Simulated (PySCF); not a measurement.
# C₅H₆F₃P: runs on many settings, part 2 of 2

PySCF 2.14.0. Atoms count from 0. The steps go on from the part before.

### 5 J couplings: PBE0/IGLO-II

Job settings and geometry (Å):

```
{"job": {"kind": "j", "xc": "PBE0", "basis": "IGLO-II", "scf": {"aux": "def2-qzvpp-jkfit"}}, "charge": 0, "multiplicity": 1}
C     -2.082748     1.437853     0.022262
C     -1.144643     0.552133     0.319352
C     -0.376335    -0.169935    -0.700839
P     -0.154873    -2.026531    -0.577374
C      1.049722    -0.622331    -0.462989
C      1.765335    -0.275034     0.806081
F      3.006848    -0.786021     0.818773
F      1.906509     1.054617     0.964374
F      1.169273    -0.719005     1.924212
H     -2.325801     1.688064    -0.996932
H     -2.635654     1.949889     0.789096
H     -0.924297     0.322012     1.352576
H     -0.566941     0.179013    -1.712892
H     -0.417943    -2.073583     0.795642
H      1.727134    -0.503153    -1.305702
```

Method: PBE0/IGLO-II indirect spin-spin coupling, non-relativistic, gas phase.

Log:

```text
final grid: 135016 points
cycle   1  E = -834.3196212561  dE =  1.447e+00  |g| = 9.366e-01  |ddm| = 3.273e+00
cycle   2  E = -834.1758856426  dE =  1.437e-01  |g| = 1.379e+00  |ddm| = 1.129e+00
cycle   3  E = -834.4650439175  dE = -2.892e-01  |g| = 8.382e-02  |ddm| = 6.957e-01
cycle   4  E = -834.4657929507  dE = -7.490e-04  |g| = 5.775e-02  |ddm| = 1.085e-01
cycle   5  E = -834.4665524565  dE = -7.595e-04  |g| = 1.393e-02  |ddm| = 5.381e-02
cycle   6  E = -834.4665988797  dE = -4.642e-05  |g| = 4.201e-03  |ddm| = 1.419e-02
cycle   7  E = -834.4666025702  dE = -3.691e-06  |g| = 1.226e-03  |ddm| = 3.390e-03
cycle   8  E = -834.4666029094  dE = -3.392e-07  |g| = 2.702e-04  |ddm| = 1.263e-03
cycle   9  E = -834.4666029241  dE = -1.473e-08  |g| = 9.835e-05  |ddm| = 2.473e-04
cycle  10  E = -834.4666029261  dE = -2.048e-09  |g| = 2.076e-05  |ddm| = 8.155e-05
cycle  11  E = -834.4666029262  dE = -6.685e-11  |g| = 1.266e-05  |ddm| = 3.063e-05
converged SCF energy = -834.4666029262

Indirect spin-spin couplings (Hz)
  i      j    bonds     total        FC       PSO       DSO        SD
  0 C    3 P    3     -1.975     0.505    -0.163    -0.079    -2.238
  0 C    6 F    5      1.051     1.079     0.270    -0.256    -0.041
  0 C    8 F    5      1.088     1.056     0.131    -0.110     0.011
  0 C    9 H    1    143.938   143.057     0.214     0.667         -
  0 C   10 H    1    149.839   149.017     0.196     0.626         -
  0 C   11 H    2     -1.653    -0.025    -1.215    -0.413         -
  0 C   12 H    3      5.610     5.932    -0.401     0.079         -
  1 C    3 P    2     -3.221    -3.342    -1.215     0.013     1.323
  1 C    6 F    4     -0.851    -0.828     0.202    -0.240     0.015
  1 C    7 F    4      0.157     0.088    -0.090     0.239    -0.080
  1 C    8 F    4      3.817     3.689    -0.000     0.253    -0.125
  1 C    9 H    2     -4.286    -2.457    -1.392    -0.438         -
  1 C   10 H    2     -1.315     0.436    -1.305    -0.446         -
  1 C   11 H    1    148.010   147.172    -0.294     1.131         -
  1 C   12 H    2     -2.362    -1.946    -0.364    -0.052         -
  1 C   13 H    3      6.086     6.016    -0.317     0.387         -
  1 C   14 H    3      2.920     2.984     0.216    -0.280         -
  2 C    3 P    1    -45.783   -44.974     0.016     0.236    -1.061
  2 C    6 F    3      6.047     5.970    -0.566    -0.263     0.905
  2 C    7 F    3     -0.154    -0.218    -0.308     0.129     0.244
  2 C    8 F    3     -2.702    -2.589    -0.106     0.085    -0.092
  2 C    9 H    3     10.494    10.604    -0.269     0.159         -
  2 C   10 H    3     16.255    16.318     0.315    -0.379         -
  2 C   11 H    2      2.545     2.776    -0.249     0.018         -
  2 C   12 H    1    152.111   150.866    -0.005     1.250         -
  2 C   13 H    2     -1.535    -1.793     0.095     0.163         -
  2 C   14 H    2     -2.181    -2.140    -0.076     0.035         -
  3 P    4 C    1    -59.933   -59.565     0.612     0.268    -1.248
  3 P    5 C    2     -2.751    -2.356    -0.306     0.084    -0.173
  3 P    6 F    3     -5.627    -2.503    -2.768    -0.168    -0.189
  3 P    7 F    3    -29.049   -26.061    -4.380    -0.440     1.832
  3 P    8 F    3    -36.103   -26.647    -9.706     0.136     0.114
  3 P    9 H    4     -1.192    -0.283     0.025    -0.230    -0.703
  3 P   10 H    4     -0.368    -0.154     0.352    -0.380    -0.185
  3 P   11 H    3      2.789     2.308     0.388     0.033     0.060
  3 P   12 H    2     19.313    18.741     1.264    -0.209    -0.482
  3 P   13 H    1    131.987   128.923     3.527     0.774    -1.238
  3 P   14 H    2     18.501    17.476     1.637    -0.201    -0.411
  4 C    6 F    2     43.440    45.976    -3.165     0.199     0.430
  4 C    7 F    2     28.912    30.645    -2.556     0.196     0.627
  4 C    8 F    2     34.172    36.204    -3.301     0.178     1.091
  4 C    9 H    4     -0.958    -0.944     0.111    -0.125         -
  4 C   10 H    4     -0.345    -0.328     0.220    -0.237         -
  4 C   11 H    3      2.254     2.231    -0.173     0.197         -
  4 C   12 H    2     -1.035    -0.978    -0.134     0.076         -
  4 C   13 H    2     -2.027    -2.308     0.088     0.193         -
  4 C   14 H    1    154.362   153.026    -0.073     1.408         -
  5 C    6 F    1   -351.482  -327.612   -33.254     1.492     7.892
  5 C    7 F    1   -361.713  -337.707   -33.324     1.515     7.803
  5 C    8 F    1   -348.265  -324.550   -33.085     1.555     7.815
  5 C   12 H    3      4.795     4.763     0.158    -0.127         -
  5 C   13 H    3      5.705     5.695    -0.398     0.408         -
  5 C   14 H    2     -4.422    -4.355    -0.520     0.452         -
  6 F    7 F    2     71.534    55.283   -31.060    -0.145    47.455
  6 F    8 F    2     79.769    52.562   -19.683    -0.054    46.945
  6 F    9 H    6     -0.593    -0.520     0.810    -0.887     0.004
  6 F   10 H    6     -0.653    -0.477     0.767    -0.903    -0.040
  6 F   12 H    4      2.247     2.134     1.180    -1.180     0.113
  6 F   13 H    4      0.300     0.165     0.633    -0.361    -0.138
  6 F   14 H    3      4.455     4.947    -0.455     0.737    -0.774
  7 F    8 F    2     60.380    53.521   -37.843     0.011    44.692
  7 F   11 H    5      1.316     0.983    -0.599     1.035    -0.103
  7 F   12 H    4     -0.924    -0.646     0.301    -0.443    -0.135
  7 F   14 H    3     -1.079    -1.658     0.751    -0.072    -0.099
  8 F    9 H    6      1.838     1.893     0.734    -0.773    -0.017
  8 F   10 H    6      0.511     0.539     0.200    -0.236     0.009
  8 F   11 H    5      5.600     6.034    -3.253     2.513     0.306
  8 F   12 H    4      6.273     6.375     1.385    -1.363    -0.124
  8 F   13 H    4     -0.732    -0.445    -2.915     2.527     0.101
  8 F   14 H    3     16.110    16.994     0.938    -1.838     0.015
  9 H   10 H    2     -3.634    -3.703     3.499    -3.430         -
  9 H   11 H    3     14.955    15.516     2.419    -2.980         -
  9 H   12 H    4     -0.415    -0.545    -1.681     1.811         -
 10 H   11 H    3     10.478    10.865    -0.136    -0.251         -
 10 H   12 H    4     -0.510    -0.332     1.340    -1.518         -
 11 H   12 H    3      9.132     9.293     2.307    -2.468         -
 11 H   14 H    4     -0.450    -0.341     1.372    -1.481         -
 12 H   13 H    3      7.547     7.889     1.897    -2.239         -
 12 H   14 H    3      9.002     8.884    -0.638     0.756         -
 13 H   14 H    3      7.701     8.023     1.917    -2.238         -
```

It took 2.2 min on 1 thread of Arm Neoverse V1, shared host; peak memory 0.96 GiB.

Beyond four bonds or across contacts, the largest of 1 Hz or more: F8–H11 5.6 Hz, F8–H9 1.8 Hz, F7–H11 1.3 Hz, C0–F8 1.1 Hz.

Couplings of 1 Hz or more over one to four bonds, nine at most for each number, with means over like pairs (isotopes 13C, 19F, 1H, 31P):

| pair | bonds | J (Hz) | Fermi contact (Hz) | dihedral (°) |
| --- | --- | --- | --- | --- |
| C5–F6 | 1 | -353.8 | -330.0 | – |
| C4–H14 | 1 | 154.4 | 153.0 | – |
| C2–H12 | 1 | 152.1 | 150.9 | – |
| C0–H10 | 1 | 149.8 | 149.0 | – |
| C1–H11 | 1 | 148.0 | 147.2 | – |
| C0–H9 | 1 | 143.9 | 143.1 | – |
| P3–H13 | 1 | 132.0 | 128.9 | – |
| P3–C4 | 1 | -59.9 | -59.6 | – |
| C2–P3 | 1 | -45.8 | -45.0 | – |
| F6–F7 | 2 | 70.6 | 53.8 | – |
| C4–F6 | 2 | 35.5 | 37.6 | – |
| P3–H12 | 2 | 19.3 | 18.7 | – |
| P3–H14 | 2 | 18.5 | 17.5 | – |
| C5–H14 | 2 | -4.4 | -4.4 | – |
| C1–H9 | 2 | -4.3 | -2.5 | – |
| H9–H10 | 2 | -3.6 | -3.7 | – |
| C1–P3 | 2 | -3.2 | -3.3 | – |
| P3–C5 | 2 | -2.8 | -2.4 | – |
| P3–F6 | 3 | -23.6 | -18.4 | – |
| C2–H10 | 3 | 16.3 | 16.3 | 180 |
| H9–H11 | 3 | 15.0 | 15.5 | -180 |
| C2–H9 | 3 | 10.5 | 10.6 | -1 |
| H10–H11 | 3 | 10.5 | 10.9 | 1 |
| H11–H12 | 3 | 9.1 | 9.3 | -174 |
| H12–H14 | 3 | 9.0 | 8.9 | 3 |
| H13–H14 | 3 | 7.7 | 8.0 | 160 |
| H12–H13 | 3 | 7.5 | 7.9 | -160 |
| F6–H12 | 4 | 2.5 | 2.6 | – |
| P3–H9 | 4 | -1.2 | -0.3 | – |
| C1–F6 | 4 | 1.0 | 1.0 | – |

Means hide unlike values in this fixed geometry: P3–F6 from -36.1 to -5.6 Hz; F6–H12 from -0.9 to 6.3 Hz; C1–F6 from -0.9 to 3.8 Hz. They hold only if the pairs exchange fast.

The spin-dipole term was solved for some atoms only; pairs without it lack that part.

The response was solved for the nuclei of F, H, P alone, so couplings that need other nuclei can be missing.

Joined with the shifts from before (PBE0/pcSseg-1, unscaled), the couplings predict the line list below for 600 MHz.

1H NMR δ 5.93 (m, 1H), 5.79 (ddd, J = 15.0, 3.6, 1.2 Hz, 1H), 5.50 (dd, J = 10.5, 3.6 Hz, 1H), 2.29 (m, 1H), 2.15 (m, 1H), 0.83 (dt, J = 132.0, 7.6 Hz, 1H).

### 6 NMR shieldings: PBE0/pcSseg-1

Settings changed since step 5:

```diff
@@ -1,2 +1,2 @@
-{"job": {"kind": "j", "xc": "PBE0", "basis": "IGLO-II", "scf": {"aux": "def2-qzvpp-jkfit"}}, "charge": 0, "multiplicity": 1}
+{"job": {"kind": "nmr", "xc": "PBE0", "basis": "pcSseg-1", "pop": true, "scf": {"damp": 2.0, "max_cycle": 77}}, "charge": 0, "multiplicity": 1}
 C     -2.082748     1.437853     0.022262
```

Method: GIAO PBE0/pcSseg-1 NMR shielding, non-relativistic, gas phase.

Log:

```text
damping 2.00 in the first 6 cycles
final grid: 135016 points
cycle   1  E = -834.1457032743  dE =  1.449e+00  |g| = 8.964e-01  |ddm| = 3.607e+00
cycle   2  E = -832.9476426358  dE =  1.198e+00  |g| = 2.700e+00  |ddm| = 1.150e+00
cycle   3  E = -812.2362921452  dE =  2.071e+01  |g| = 9.072e+00  |ddm| = 1.421e+01
cycle   4  E = -640.5583696587  dE =  1.717e+02  |g| = 2.242e+01  |ddm| = 2.002e+01
cycle   5  E = 100.4497732226  dE =  7.410e+02  |g| = 1.561e+01  |ddm| = 1.193e+02
cycle   6  E = -563.5301022995  dE = -6.640e+02  |g| = 2.945e+01  |ddm| = 1.245e+02
cycle   7  E = -112.1084204706  dE =  4.514e+02  |g| = 2.862e+01  |ddm| = 7.376e+01
cycle   8  E = -749.5479398682  dE = -6.374e+02  |g| = 1.436e+01  |ddm| = 7.533e+01
cycle   9  E = -775.9943232424  dE = -2.645e+01  |g| = 1.267e+01  |ddm| = 3.165e+01
cycle  10  E = -693.5756139768  dE =  8.242e+01  |g| = 1.547e+01  |ddm| = 8.255e+01
cycle  11  E = -826.5572173673  dE = -1.330e+02  |g| = 4.627e+00  |ddm| = 8.019e+01
cycle  12  E = -810.0376273860  dE =  1.652e+01  |g| = 7.384e+00  |ddm| = 1.912e+01
cycle  13  E = -833.5277374191  dE = -2.349e+01  |g| = 1.991e+00  |ddm| = 1.753e+01
cycle  14  E = -833.9201121840  dE = -3.924e-01  |g| = 1.248e+00  |ddm| = 2.598e+00
cycle  15  E = -834.2584105054  dE = -3.383e-01  |g| = 3.385e-01  |ddm| = 1.493e+00
cycle  16  E = -834.2774339498  dE = -1.902e-02  |g| = 2.029e-01  |ddm| = 3.730e-01
cycle  17  E = -834.2852434078  dE = -7.809e-03  |g| = 9.173e-02  |ddm| = 2.158e-01
cycle  18  E = -834.2869351934  dE = -1.692e-03  |g| = 4.347e-02  |ddm| = 1.075e-01
cycle  19  E = -834.2873611464  dE = -4.260e-04  |g| = 1.058e-02  |ddm| = 5.234e-02
cycle  20  E = -834.2873843643  dE = -2.322e-05  |g| = 4.283e-03  |ddm| = 1.399e-02
cycle  21  E = -834.2873884539  dE = -4.090e-06  |g| = 6.343e-04  |ddm| = 3.762e-03
cycle  22  E = -834.2873885331  dE = -7.920e-08  |g| = 1.870e-04  |ddm| = 6.619e-04
cycle  23  E = -834.2873885393  dE = -6.183e-09  |g| = 8.396e-05  |ddm| = 1.998e-04
cycle  24  E = -834.2873885406  dE = -1.325e-09  |g| = 1.702e-05  |ddm| = 8.327e-05
cycle  25  E = -834.2873885407  dE = -5.070e-11  |g| = 8.190e-06  |ddm| = 2.582e-05
converged SCF energy = -834.2873885407

GIAO shielding tensors (ppm)
atom      isotropic    diamagn.    paramagn.     s11        s22        s33       span
  0 C       63.080     252.954    -189.875    -53.798     82.864    160.172    213.970
  1 C       42.605     254.307    -211.702    -77.650     56.113    149.353    227.003
  2 C      156.519     252.976     -96.457    121.038    151.788    196.731     75.692
  3 P      573.824     965.070    -391.246    377.891    495.140    848.439    470.548
  4 C      158.144     256.689     -98.545    128.965    149.280    196.187     67.222
  5 C       51.803     239.650    -187.847     42.805     52.921     59.683     16.878
  6 F      240.307     469.525    -229.219    150.819    228.224    341.876    191.056
  7 F      240.749     475.477    -234.727    148.545    237.049    336.654    188.109
  8 F      246.372     475.950    -229.578    164.783    253.347    320.985    156.202
  9 H       25.927      30.852      -4.926     21.609     25.266     30.905      9.297
 10 H       26.219      29.138      -2.918     22.460     25.114     31.084      8.624
 11 H       25.788      32.315      -6.527     22.172     23.797     31.395      9.223
 12 H       29.429      32.501      -3.071     23.707     26.512     38.070     14.363
 13 H       30.887      30.568       0.320     23.642     28.613     40.407     16.765
 14 H       29.570      30.475      -0.905     23.066     27.284     38.360     15.293
```

It took 56 s on 1 thread of Arm Neoverse V1, shared host; peak memory 0.84 GiB.

Despite a damping factor outside the range 0 to 1, the SCF converged in 25 cycles.

In short: δ C1 144.3, C5 135.1, C0 123.8, C2 30.4, H11 5.93, H9 5.79 ppm.

### 7 Outcome

This closing draws on all 2 parts.

| quantity | value |
| --- | --- |
| 13C shifts against TMS (PBE0/pcSseg-1) | 144.3, 135.1, 123.8, 30.4, 28.8 ppm |
| 1H shifts against TMS (PBE0/pcSseg-1) | 5.93, 5.79, 5.50, 2.29, 2.15, 0.83 ppm |
| 31P shifts against H3PO4 (PBE0/pcSseg-1) | -255.4 ppm |
| 19F shifts against CFCl3 (PBE0/pcSseg-1, means over atoms taken as alike) | -71.5 ppm |
| potential on the surface of density 0.002 e/bohr³, 1st and 99th percentile | -0.63 V and 1.26 V |
| lowest singlet (PBE0/def2-SVPD) | 5.72 eV (217 nm), f = 0.207 |
| brightest single state of those computed | state 4, 6.76 eV, f = 0.297 |
| lowest triplet | 3.98 eV |
| largest coupling of the table (PBE0/IGLO-II) | 1J(C,F) C5–F6, -353.8 Hz (mean over like pairs) |

What this shows: Single values in the summary come from the first sound run of each kind (PBE0/pcSseg-1; PBE0/def2-SVPD; PBE0/IGLO-II), which need not be the best level. The most deshielded carbon is C1 (alkene CH), at 144.3 ppm: an sp2 carbon of a C=C bond. The most deshielded hydrogen is H11 (hydrogen on an alkene CH), at 5.93 ppm: a vinylic proton, deshielded by the sp2 carbon and the C=C anisotropy. At PBE0/pcSseg-1: The widest tensor belongs to P3: span 471 ppm, with a paramagnetic part of -391 ppm. At PBE0/pcSseg-1, counted by nearest atom on the grid, the HOMO lies on C0 28 %; P3 23 %, the LUMO on P3 35 %; C0, C1 about 13 % each. The first singlet state (HOMO→LUMO 0.81, HOMO→LUMO+1 0.16) lies at 5.72 eV and is bright; of the 6 states computed, the strongest absorption comes from state 4 at 6.76 eV. The lowest triplet lies 1.75 eV below the lowest singlet (triplets in Tamm-Dancoff, singlets in full TDDFT). In the run at PBE0/IGLO-II, the largest coupling of the table is C5–F6 (mean over like pairs), -353.8 Hz, of which the Fermi-contact term gives -330.0 Hz. Couplings across rotatable bonds belong to this one conformer; where others are populated, the observed values are averages. Density functionals describe couplings to fluorine poorly, F–F couplings above all, so those rows are rough.
